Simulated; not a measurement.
# Ga3AsP2: what a guessed cell relaxes into, part 2 of 3

Where does this trial cell of Ga3AsP2 go when cell and atoms are let free?

DFT PBE, scalar-relativistic, plane waves, PAW. The steps go on from the part before.

### Step 3. A loose first relaxation

Contents of input.yaml:

```yaml
crystal:
  lattice:
    - [-1.91716525, 1.91716525, 8.13384329]
    - [1.91716525, -1.91716525, 8.13384329]
    - [1.91716525, 1.91716525, -8.13384329]
  atoms:
    - { symbol: Ga, position: [0.83333333, 0.83333333, 0.0] }
    - { symbol: Ga, position: [0.5, 0.5, 0.0] }
    - { symbol: Ga, position: [0.16666667, 0.16666667, 0.0] }
    - { symbol: P, position: [0.58333333, 0.08333333, 0.5] }
    - { symbol: P, position: [0.91666667, 0.41666667, 0.5] }
    - { symbol: As, position: [0.25, 0.75, 0.5] }
basis:
  ecutwfc: 420
kpoints:
  mp_grid: { grid: [6, 6, 6] }
hamiltonian:
  xc: pbe
scf:
  occupations: { method: gaussian, width: 0.1 }
  lower_state_search: "off"
output:
  forces: true
  stress: true
  eigenvalues: true
relax:
  adjacent_minimum: "off"
  f_tol: 0.04
  max_steps: 70
  cell: { stress_tol: 0.4 }
```

Run with:

```bash
$ dft run input.yaml --threads 1 --pin off --max-ram 2560MiB --backend cpu --events-out ev --progress --plain --runs-dir out
```

Standard output:

```text
Warning: RAYON_NUM_THREADS=1 ignored (pool sized by the plan → 1); use --threads N
basis.fft_grid_basis auto: the FFT boxes are laid along the combinations [[1, 0, 1], [0, 1, 1], [0, 0, 1]] of the cell's own vectors, 3.834, 3.834 and 8.574 Å long. The dense box has 27×27×60 points. Along the cell's own vectors, as sized, it would have 60×60×60, 4.94 times as many. Of the 8 symmetry operations that the crystal satisfies within crystal.symmetry.tolerance (time reversal apart; of a slab, those that keep its plane) the dense box along the cell's own vectors carries 8, and the one as laid loses 6 of those. basis.fft_grid_basis: typed keeps the cell's own vectors: state it where this run's energies or levels are differenced outside the engine with another run's, or held beside a run that keeps those vectors.
Engine: dft, x86_64-unknown-linux-gnu
Pseudopotentials: kind: paw
Pseudopotential: Ga, paw, valence charge 13, recommended cutoff 420 eV (normal), Ga.paw
Pseudopotential: P, paw, valence charge 5, recommended cutoff 420 eV (normal), P.paw
Pseudopotential: As, paw, valence charge 15, recommended cutoff 420 eV (normal), As.paw
Functional definition: PBE
  parameter kappa = 0.804
  parameter beta = 0.06672455060314922
  exchange = pbe_x(kappa = kappa, mu = beta*pi^2/3)
  correlation = pbe_c(beta = beta)
Crystal: 6 atoms, lattice volume = 119.584 Å³
Basis set: ecut = 420 eV, 2303 PW (Γ), FFT grids on a1+a3, a2+a3, a3, exchange–correlation on 54×54×120 points (8 copies of the dense FFT grid, shifted against one another)
Bands: 39, of which v1, the nominal top of the filled ones, is band 32 counted from 1 (31 counted from 0)
Symmetry: 8 space group operations
Space group: I-4m2 (ITA 119), of the structure as read, at distance tolerance 4.9e-5 Å
k-points: 30 of 216 (time reversal used)
Non-local potential: Ga, projectors of the file, l = 0: 2, l = 1: 2, l = 2: 3, l = 3: 1
Non-local potential: P, projectors of the file, l = 0: 2, l = 1: 2, l = 2: 2
Non-local potential: As, projectors of the file, l = 0: 2, l = 1: 2, l = 2: 3, l = 3: 1
PAW form: soft (Blöchl's): semilocal exchange-correlation on the pseudo side does not see the compensation charge
PAW one-centre angular grid: Ga, 590 points (default); XC on 64 Gauss nodes
PAW one-centre angular grid: P, 110 points (default); XC on 64 Gauss nodes
PAW one-centre angular grid: As, 590 points (default); XC on 64 Gauss nodes
Initial density: superposition of atomic densities (neutral atoms: chi_scale 0, normalization atom), corrected by the library's trained network
Initial wavefunctions: pseudopotential atomic-orbital guess
Functional: x = pbe(κ = 0.804, μ = 0.2195149727645171), c = pbe(β = 0.06672455060314922)
SCF iter   1: F=—  HF=-17718.612979 eV  |F-HF|=—  |Δ(HF+E_count)|=         —  Δρ=1.44e-3  dr2=3.88e-3  ethr=1.77e-3  ⟨swp⟩=6.8  Hψ=4973  notcnv=0
preconditioner: auto → Resta (q_TF=auto, 2.458 Å⁻¹)  ε∞=4.0  [insulator: Δε(μ)=1.432 eV  Ē_g=14.373 eV  σ=0.100 eV  W_gap=1.00  n_scr=34 (ndim 8)  ℏωp=25.0 eV  f_vac=0.023  D(μ)=0.00/eV (n_scr^D=0)  ε∞_Penn≈4.0]
SCF iter   2: F=—  HF=-17718.607878 eV  |F-HF|=—  |Δ(HF+E_count)|=   5.10e-3  Δρ=1.03e-3  dr2=1.11e-3  ethr=6.07e-6  ⟨swp⟩=3.0  Hψ=2307  notcnv=0
SCF iter   3: F=—  HF=-17718.607705 eV  |F-HF|=—  |Δ(HF+E_count)|=   1.73e-4  Δρ=3.84e-4  dr2=2.81e-4  ethr=1.73e-6  ⟨swp⟩=2.0  Hψ=1652  notcnv=0
SCF iter   4: F=—  HF=-17718.607758 eV  |F-HF|=—  |Δ(HF+E_count)|=   5.36e-5  Δρ=1.60e-4  dr2=3.28e-5  ethr=4.39e-7  ⟨swp⟩=2.0  Hψ=1475  notcnv=0
SCF iter   5: F=—  HF=-17718.607793 eV  |F-HF|=—  |Δ(HF+E_count)|=   3.48e-5  Δρ=4.75e-5  dr2=4.23e-6  ethr=5.13e-8  ⟨swp⟩=2.0  Hψ=1925  notcnv=0
SCF iter   6: F=—  HF=-17718.607799 eV  |F-HF|=—  |Δ(HF+E_count)|=   5.97e-6  Δρ=1.77e-5  dr2=3.27e-7  ethr=6.61e-9  ⟨swp⟩=2.0  Hψ=2075  notcnv=0
SCF iter   7: F=-17718.607799 eV  HF=-17718.607799 eV  |F-HF|=7.23e-9  |Δ(HF+E_count)|=   3.53e-8  Δρ=7.15e-6  dr2=3.96e-8  ethr=1.56e-10  ⟨swp⟩=10.1  Hψ=6304  notcnv=0
SCF 1 converged in 7 iterations: F = -17718.607799 eV  dr2 = 3.96e-8
relax step   1: F+E_penalty+E_count = -17718.60779903 eV  Δ(F+E_penalty+E_count) = +0.000e0 eV  max|allowed force component| = 9.050e-1 eV/Å  Δτ_max = 0.0000 Å  P = +7.861 GPa  Ω = 119.584 Å³  (7 SCF iters, dr2 threshold 1.00e-7 eV, accepted)
Crystal: 6 atoms, lattice volume = 127.546 Å³
Basis set: ecut = 420 eV, 2527 PW (Γ), FFT grids on a1+a3, a2+a3, a3, exchange–correlation on 54×54×120 points (8 copies of the dense FFT grid, shifted against one another)
Initial density: handed on by an earlier stage of this run
Initial wavefunctions: those handed on with the density
iter 1 solved again at ethr=4.69e-5 eV; its pass at ethr=3.10e-3 eV (dr2=3.00e-2 eV) is discarded
SCF iter   1: F=—  HF=-17718.897971 eV  |F-HF|=—  |Δ(HF+E_count)|=         —  Δρ=6.44e-3  dr2=3.05e-2  ethr=4.69e-5  ⟨swp⟩=2.5  Hψ=6640  notcnv=0
preconditioner: auto → Resta (q_TF=auto, 2.432 Å⁻¹)  ε∞=3.9  [insulator: Δε(μ)=1.242 eV  Ē_g=14.120 eV  σ=0.100 eV  W_gap=1.00  n_scr=34 (ndim 8)  ℏωp=24.2 eV  f_vac=0.040  D(μ)=0.00/eV (n_scr^D=0)  ε∞_Penn≈3.9]
SCF iter   2: F=—  HF=-17718.894998 eV  |F-HF|=—  |Δ(HF+E_count)|=   2.97e-3  Δρ=3.50e-3  dr2=1.01e-2  ethr=4.69e-5  ⟨swp⟩=1.1  Hψ=1173  notcnv=0
SCF iter   3: F=—  HF=-17718.895835 eV  |F-HF|=—  |Δ(HF+E_count)|=   8.37e-4  Δρ=5.82e-4  dr2=4.66e-4  ethr=1.58e-5  ⟨swp⟩=2.3  Hψ=1785  notcnv=0
SCF iter   4: F=—  HF=-17718.896023 eV  |F-HF|=—  |Δ(HF+E_count)|=   1.88e-4  Δρ=3.76e-4  dr2=1.70e-4  ethr=7.27e-7  ⟨swp⟩=2.0  Hψ=2002  notcnv=0
SCF iter   5: F=—  HF=-17718.896050 eV  |F-HF|=—  |Δ(HF+E_count)|=   2.68e-5  Δρ=1.25e-4  dr2=3.20e-5  ethr=2.66e-7  ⟨swp⟩=2.0  Hψ=1975  notcnv=0
SCF iter   6: F=—  HF=-17718.896079 eV  |F-HF|=—  |Δ(HF+E_count)|=   2.90e-5  Δρ=3.97e-5  dr2=3.68e-6  ethr=5.00e-8  ⟨swp⟩=2.0  Hψ=2130  notcnv=0
SCF iter   7: F=-17718.896083 eV  HF=-17718.896083 eV  |F-HF|=1.25e-7  |Δ(HF+E_count)|=   4.60e-6  Δρ=1.20e-5  dr2=3.23e-7  ethr=9.37e-10  ⟨swp⟩=5.6  Hψ=6324  notcnv=0
SCF 2 converged in 7 iterations: F = -17718.896083 eV  dr2 = 3.23e-7
relax step   2: F+E_penalty+E_count = -17718.89608331 eV  Δ(F+E_penalty+E_count) = -2.883e-1 eV  max|allowed force component| = 5.541e-2 eV/Å  Δτ_max = 0.0700 Å  P = +1.771 GPa  Ω = 127.546 Å³  energy of the carried Pulay correction = -2.074e-3 eV  (7 SCF iters, dr2 threshold 6.00e-7 eV, accepted)
Crystal: 6 atoms, lattice volume = 130.391 Å³
Basis set: ecut = 420 eV, 2543 PW (Γ), FFT grids on a1+a3, a2+a3, a3, exchange–correlation on 54×54×120 points (8 copies of the dense FFT grid, shifted against one another)
iter 1 solved again at ethr=4.01e-6 eV; its pass at ethr=3.10e-3 eV (dr2=2.57e-3 eV) is discarded
SCF iter   1: F=—  HF=-17718.911949 eV  |F-HF|=—  |Δ(HF+E_count)|=         —  Δρ=1.28e-3  dr2=2.56e-3  ethr=4.01e-6  ⟨swp⟩=2.4  Hψ=6191  notcnv=0
preconditioner: auto → Resta (q_TF=auto, 2.423 Å⁻¹)  ε∞=3.9  [insulator: Δε(μ)=1.064 eV  Ē_g=14.026 eV  σ=0.100 eV  W_gap=1.00  n_scr=34 (ndim 8)  ℏωp=23.9 eV  f_vac=0.034  D(μ)=0.00/eV (n_scr^D=0)  ε∞_Penn≈3.9]
SCF iter   2: F=—  HF=-17718.911606 eV  |F-HF|=—  |Δ(HF+E_count)|=   3.43e-4  Δρ=6.89e-4  dr2=6.78e-4  ethr=4.00e-6  ⟨swp⟩=2.0  Hψ=1272  notcnv=0
SCF iter   3: F=—  HF=-17718.911627 eV  |F-HF|=—  |Δ(HF+E_count)|=   2.05e-5  Δρ=1.72e-4  dr2=5.68e-5  ethr=1.06e-6  ⟨swp⟩=2.0  Hψ=1483  notcnv=0
SCF iter   4: F=—  HF=-17718.911693 eV  |F-HF|=—  |Δ(HF+E_count)|=   6.58e-5  Δρ=7.67e-5  dr2=7.14e-6  ethr=8.88e-8  ⟨swp⟩=2.0  Hψ=2135  notcnv=0
SCF iter   5: F=—  HF=-17718.911692 eV  |F-HF|=—  |Δ(HF+E_count)|=   3.15e-7  Δρ=3.41e-5  dr2=1.18e-6  ethr=1.11e-8  ⟨swp⟩=2.0  Hψ=2130  notcnv=0
SCF iter   6: F=-17718.911694 eV  HF=-17718.911694 eV  |F-HF|=2.06e-7  |Δ(HF+E_count)|=   1.97e-6  Δρ=9.88e-6  dr2=1.31e-7  ethr=9.37e-10  ⟨swp⟩=7.5  Hψ=5538  notcnv=0
SCF 3 converged in 6 iterations: F = -17718.911694 eV  dr2 = 1.31e-7
relax step   3: F+E_penalty+E_count = -17718.91169440 eV  Δ(F+E_penalty+E_count) = -1.561e-2 eV  max|allowed force component| = 4.261e-2 eV/Å  Δτ_max = 0.0093 Å  P = +0.104 GPa  Ω = 130.391 Å³  energy of the carried Pulay correction = -2.783e-3 eV  (6 SCF iters, dr2 threshold 6.00e-7 eV, accepted)
Crystal: 6 atoms, lattice volume = 130.568 Å³
Basis set: ecut = 420 eV, 2559 PW (Γ), FFT grids on a1+a3, a2+a3, a3, exchange–correlation on 54×54×120 points (8 copies of the dense FFT grid, shifted against one another)
iter 1 solved again at ethr=1.40e-7 eV; its pass at ethr=3.10e-3 eV (dr2=8.96e-5 eV) is discarded
SCF iter   1: F=—  HF=-17718.912023 eV  |F-HF|=—  |Δ(HF+E_count)|=         —  Δρ=4.25e-4  dr2=9.05e-5  ethr=1.40e-7  ⟨swp⟩=3.1  Hψ=5624  notcnv=0
preconditioner: auto → Resta (q_TF=auto, 2.423 Å⁻¹)  ε∞=3.9  [insulator: Δε(μ)=1.050 eV  Ē_g=14.020 eV  σ=0.100 eV  W_gap=1.00  n_scr=34 (ndim 8)  ℏωp=23.9 eV  f_vac=0.031  D(μ)=0.00/eV (n_scr^D=0)  ε∞_Penn≈3.9]
SCF iter   2: F=—  HF=-17718.912047 eV  |F-HF|=—  |Δ(HF+E_count)|=   2.43e-5  Δρ=2.26e-4  dr2=2.94e-5  ethr=1.40e-7  ⟨swp⟩=1.0  Hψ=1170  notcnv=0
SCF iter   3: F=—  HF=-17718.912049 eV  |F-HF|=—  |Δ(HF+E_count)|=   1.77e-6  Δρ=2.77e-5  dr2=1.03e-6  ethr=4.59e-8  ⟨swp⟩=2.0  Hψ=1848  notcnv=0
SCF iter   4: F=—  HF=-17718.912050 eV  |F-HF|=—  |Δ(HF+E_count)|=   4.69e-7  Δρ=1.48e-5  dr2=2.49e-7  ethr=1.77e-10  ⟨swp⟩=8.6  Hψ=6332  notcnv=0
SCF iter   5: F=-17718.912050 eV  HF=-17718.912049 eV  |F-HF|=1.83e-8  |Δ(HF+E_count)|=   2.15e-7  Δρ=4.34e-6  dr2=3.09e-8  ethr=1.77e-10  ⟨swp⟩=5.9  Hψ=5659  notcnv=0
SCF 4 converged in 5 iterations: F = -17718.912050 eV  dr2 = 3.09e-8
relax step   4: F+E_penalty+E_count = -17718.91204951 eV  Δ(F+E_penalty+E_count) = -3.551e-4 eV  max|allowed force component| = 1.562e-3 eV/Å  Δτ_max = 0.0047 Å  P = +0.004 GPa  Ω = 130.568 Å³  energy of the carried Pulay correction = -2.826e-3 eV  (5 SCF iters, dr2 threshold 1.13e-7 eV, accepted)
Initial wavefunctions: pseudopotential atomic-orbital guess (no wavefunctions were taken with the density)
iter 1 solved again at ethr=6.91e-7 eV; its pass at ethr=3.10e-3 eV (dr2=4.42e-4 eV) is discarded
SCF iter   1: F=—  HF=-17718.899894 eV  |F-HF|=—  |Δ(HF+E_count)|=         —  Δρ=8.15e-4  dr2=2.48e-5  ethr=6.91e-7  ⟨swp⟩=3.1  Hψ=7498  notcnv=0
preconditioner: auto → Resta (q_TF=auto, 2.423 Å⁻¹)  ε∞=3.9  [insulator: Δε(μ)=1.051 eV  Ē_g=14.022 eV  σ=0.100 eV  W_gap=1.00  n_scr=34 (ndim 8)  ℏωp=23.9 eV  f_vac=0.030  D(μ)=0.00/eV (n_scr^D=0)  ε∞_Penn≈3.9]
SCF iter   2: F=—  HF=-17718.911370 eV  |F-HF|=—  |Δ(HF+E_count)|=   1.15e-2  Δρ=4.15e-4  dr2=7.23e-6  ethr=3.88e-8  ⟨swp⟩=2.0  Hψ=1978  notcnv=0
SCF iter   3: F=—  HF=-17718.915114 eV  |F-HF|=—  |Δ(HF+E_count)|=   3.74e-3  Δρ=8.26e-5  dr2=4.58e-7  ethr=1.13e-8  ⟨swp⟩=2.1  Hψ=1975  notcnv=0
SCF iter   4: F=—  HF=-17718.915266 eV  |F-HF|=—  |Δ(HF+E_count)|=   1.51e-4  Δρ=1.07e-5  dr2=8.49e-8  ethr=7.15e-10  ⟨swp⟩=2.0  Hψ=1980  notcnv=0
SCF iter   5: F=—  HF=-17718.915266 eV  |F-HF|=—  |Δ(HF+E_count)|=   6.67e-7  Δρ=3.35e-6  dr2=2.19e-8  ethr=1.33e-10  ⟨swp⟩=2.0  Hψ=1934  notcnv=0
SCF iter   6: F=—  HF=-17718.915266 eV  |F-HF|=—  |Δ(HF+E_count)|=   5.34e-8  Δρ=1.55e-6  dr2=4.83e-9  ethr=3.42e-11  ⟨swp⟩=2.0  Hψ=1517  notcnv=0
SCF iter   7: F=-17718.915266 eV  HF=-17718.915266 eV  |F-HF|=4.11e-10  |Δ(HF+E_count)|=   1.99e-8  Δρ=4.16e-7  dr2=4.59e-10  ethr=6.00e-12  ⟨swp⟩=7.0  Hψ=4739  notcnv=0
SCF 5 converged in 7 iterations: F = -17718.915266 eV  dr2 = 4.59e-10
relax step   5: F+E_penalty+E_count = -17718.91526630 eV  Δ(F+E_penalty+E_count) = -3.217e-3 eV  max|allowed force component| = 1.868e-3 eV/Å  Δτ_max = 0.0000 Å  P = +0.019 GPa  Ω = 130.568 Å³  stress off target by 2.00e-2 GPa  SCF on the basis re-selected at this cell (its energy is not comparable with the rows above)  (7 SCF iters)
basis re-selected at this cell: Δ(F+E_penalty+E_count) = -3.217e-3 eV, ΔP = +0.015 GPa vs the last step (what re-selecting the basis moved, of the pressure what is left beyond the Pulay correction that the steps carried, after the strain that the cell walked since its last selection, with what the two solves' SCF thresholds leave and, on support functions, any second-order correction that the steps lacked; it is no measure of the basis error at this ecutwfc). This SCF's stress stands 2.00e-2 GPa from its target on what of the cell is left free (relax.cell.stress_tol is 4.00e-1 GPa) and its largest allowed force component is 1.87e-3 eV/Å (relax.f_tol is 4.00e-2 eV/Å): within both
SCF converged after 7 iterations
Free energy (F): -17718.915266 eV
Harris-Foulkes:  -17718.915266 eV  (|F-HF|=4.11e-10)
Internal energy: -17718.915266 eV  (E = F + TS)
E sigma→0 (E₀):  -17718.915266 eV
Fermi energy:    7.596651 eV
--- Per-component energies (eV) ---
  E_band       = -455.285886
  E_kinetic    = 588.908866
  E_local      = -8797.514165  (includes V_loc(G=0)·N_el)
  E_nonlocal   = 671.902057
  E_hartree    = 4236.841669
  E_xc         = -408.385629
  E_vxc        = -373.380235  (∫ρ·V_xc dr)
  E_paw        = -8941.696572  (= ΣΔE_a)
  E_vpaw       = -1018.885797  (= ΣTr[D̂ρ^β])
  E_aug_tail   = -0.000335  (compensation charges beyond the density's cutoff)
  E_ewald      = -5068.971157
  E_smearing   = -0.000000  (= −TS)
  E_closure    = -0.000000  (closes the sum)
  Σ components = -17718.915266   (vs F -17718.915266, Δ=0.00e0)
--- Forces (eV/Å), atoms counted from 1 ---
  atom   1  Ga     0.00000000     0.00000000     0.00186816
  atom   2  Ga     0.00000000     0.00000000     0.00000000
  atom   3  Ga     0.00000000    -0.00000000    -0.00186816
  atom   4  P     -0.00000000     0.00000000     0.00076579
  atom   5  P     -0.00000000     0.00000000    -0.00076579
  atom   6  As    -0.00000000     0.00000000     0.00000000
  max |Σ_I F_I| component: 3.56e-17 eV/Å
--- Stress (GPa, compression-positive) ---
        0.019950       0.000000      -0.000000
        0.000000       0.019950       0.000000
        0.000000       0.000000       0.016812
  P = ⅓ Tr σ = 0.0189 GPa (0.189 kbar)
--- Band table (eV; the first three rows and the last of 30) ---
  k-point 0: bands = ["-27.8104", "-27.8104", "-27.8043", "-27.8041", "-27.7943", "-7.6257", "-7.5997", "-7.5417", "-7.5417", "-7.5281", "-7.4929", "-7.4929", "-7.4919", "-7.4810", "-7.4810", "-7.4590", "-7.4546", "-7.4426", "-7.4310", "-7.4282", "-5.2834", "-3.7659", "-3.5444", "1.9375", "2.0071", "4.7166", "4.7166", "5.0638", "5.0638", "7.0326", "7.0685", "7.0685", "8.1182", "8.6551", "8.8234", "9.8029", "9.9127", "10.8756", "10.8756"]
  k-point 1: bands = ["-27.8105", "-27.8105", "-27.8041", "-27.8034", "-27.7945", "-7.6185", "-7.5984", "-7.5676", "-7.5347", "-7.5156", "-7.4984", "-7.4974", "-7.4937", "-7.4854", "-7.4818", "-7.4609", "-7.4465", "-7.4401", "-7.4347", "-7.4323", "-4.8483", "-3.4955", "-3.2720", "1.4731", "1.5150", "3.8551", "4.0111", "4.5631", "5.0181", "5.2234", "6.0853", "6.1132", "9.7002", "10.2542", "10.4814", "10.6030", "11.0242", "11.2296", "12.1019"]
  k-point 2: bands = ["-27.8108", "-27.8108", "-27.8036", "-27.8022", "-27.7948", "-7.6223", "-7.6181", "-7.6069", "-7.5168", "-7.4985", "-7.4912", "-7.4876", "-7.4868", "-7.4812", "-7.4767", "-7.4686", "-7.4474", "-7.4460", "-7.4326", "-7.4299", "-3.6858", "-2.9315", "-2.7211", "0.7588", "0.8272", "1.9523", "3.1723", "3.2271", "4.8991", "4.9263", "5.1849", "5.2081", "8.7781", "9.3916", "9.4758", "9.9294", "12.7857", "12.8207", "14.0782"]
  k-point 29: bands = ["-27.8104", "-27.8104", "-27.8043", "-27.8041", "-27.7943", "-7.6370", "-7.5662", "-7.5526", "-7.5385", "-7.5385", "-7.5038", "-7.5038", "-7.4930", "-7.4734", "-7.4734", "-7.4587", "-7.4515", "-7.4441", "-7.4330", "-7.4265", "-4.9028", "-4.7837", "-2.6144", "0.4341", "4.4275", "4.4275", "4.5385", "4.6966", "5.9066", "5.9066", "6.2919", "6.2919", "8.6810", "8.7407", "9.4980", "9.9703", "10.4134", "10.4491", "12.2869"]
--- Relaxed structure (4 steps of the walk, 4 accepted, 1 SCFs on fresh bases) ---
  F+E_penalty+E_count = -17718.91526630 eV   max|allowed force component| = 1.868e-3 eV/Å   (the final SCF, on the basis selected at the relaxed cell)
  cell:  # Å, volume = 130.5677 Å³
    - [-1.9753143995452522, 1.9753143995452522, 8.365719321896497]
    - [1.9753143995452522, -1.9753143995452522, 8.365719321896497]
    - [1.9753143995452522, 1.9753143995452522, -8.365719321896497]
  atoms:
    - { symbol: Ga, position: [0.8374542175629425, 0.8374542175629425, -2.8227030077071883e-33] }
    - { symbol: Ga, position: [0.5, 0.5, -1.9342563451916263e-33] }
    - { symbol: Ga, position: [0.16254578243705775, 0.16254578243705775, -9.845122422670751e-36] }
    - { symbol: P, position: [0.5813054046489785, 0.08130540464897845, 0.5000000000000001] }
    - { symbol: P, position: [0.9186945953510217, 0.4186945953510216, 0.5000000000000001] }
    - { symbol: As, position: [0.25, 0.7500000000000001, 0.5000000000000001] }
```

Run time: 2.2 min. Hardware: 1 thread of Intel Xeon at 2.50GHz (Skylake/Cascade Lake), shared host; peak memory 0.46 GiB.

The steps of the relaxation:

| step | energy from step 1 (eV/cell) | largest force component (eV/Å) | pressure (GPa) | volume (Å³) |
| --- | --- | --- | --- | --- |
| 1 | 0.0000 | 0.9050 | 7.86 | 119.58 |
| 2 | -0.2883 | 0.0554 | 1.77 | 127.55 |
| 3 | -0.3039 | 0.0426 | 0.10 | 130.39 |
| 4 | -0.3043 | 0.0016 | 0.00 | 130.57 |
| 5 | -0.3075 | 0.0019 | 0.02 | 130.57 |

Step 1 is the start. Step 5 repeats the geometry before it on a plane-wave basis chosen anew for that cell, so its energy need not be comparable with the rows above.

Lengths and angles in the start's conventional setting:

|  | before | after | change |
| --- | --- | --- | --- |
| a (Å) | 3.834 | 3.951 | +3.0 % |
| b (Å) | 3.834 | 3.951 | +3.0 % |
| c (Å) | 16.268 | 16.731 | +2.9 % |
| volume (Å³/atom) | 19.93 | 21.76 | +9.2 % |
| shortest distance (Å) | 2.348 | 2.398 | +2.1 % |
| space group (0.01 Å) | I-4m2 | I-4m2 | same |

The run keeps the 8 symmetry operations of the start, so it could not have lowered the symmetry.

[end of part 2 of 3]
